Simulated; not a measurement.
# ZrB: the effect of functional

ZrB:

```
Zr B
1.0
     0.00000    2.34040    2.34040
     2.34040    0.00000    2.34040
     2.34040    2.34040    0.00000
Zr B
1 1
Direct
  0.00000 0.00000 0.00000
  0.50000 0.50000 0.50000
```

The cell isn't the ideal one: volume scaled by 1.02.

Alike in all runs:

| Item | Value |
| --- | --- |
| Program | unnamed code |
| Task | single point |
| Potentials or basis | built-in PAW |
| k mesh | 10 × 10 × 10 |
| Occupations | fermi-dirac, width 0.05 eV |
| Spin | no spin polarisation |

| functional | cutoff | pressure (GPa) |
| --- | --- | --- |
| LDA | 420 eV (not typed: the program's choice for these potentials) | 19.9 |
| PBE | 420 eV (not typed: the program's choice for these potentials) | ? |
| PBEsol | 420 eV (not typed: the program's choice for these potentials) | 23.9 |
| r2SCAN | 500 eV (not typed: the program's choice for these potentials) | 30.9 |

**Question.** What does the run with functional PBE give?

**Answer.** Pressure 29.2 GPa.

Caveats: the PAW data sets come from PBE, with cores solved anew for the run's functional, which leaves a small shift of forces and pressure (some runs).

Wall-clock times with 2 atoms in the input: PBE single point, 0.66 s; LDA single point, 0.69 s; PBEsol single point, 0.71 s; r2SCAN single point, 1.7 s. They ran on 2 threads of Arm Neoverse V1. The times give a sense of scale, and aren't a controlled comparison. The hosts were shared, so the times are rough. The program was a development build.
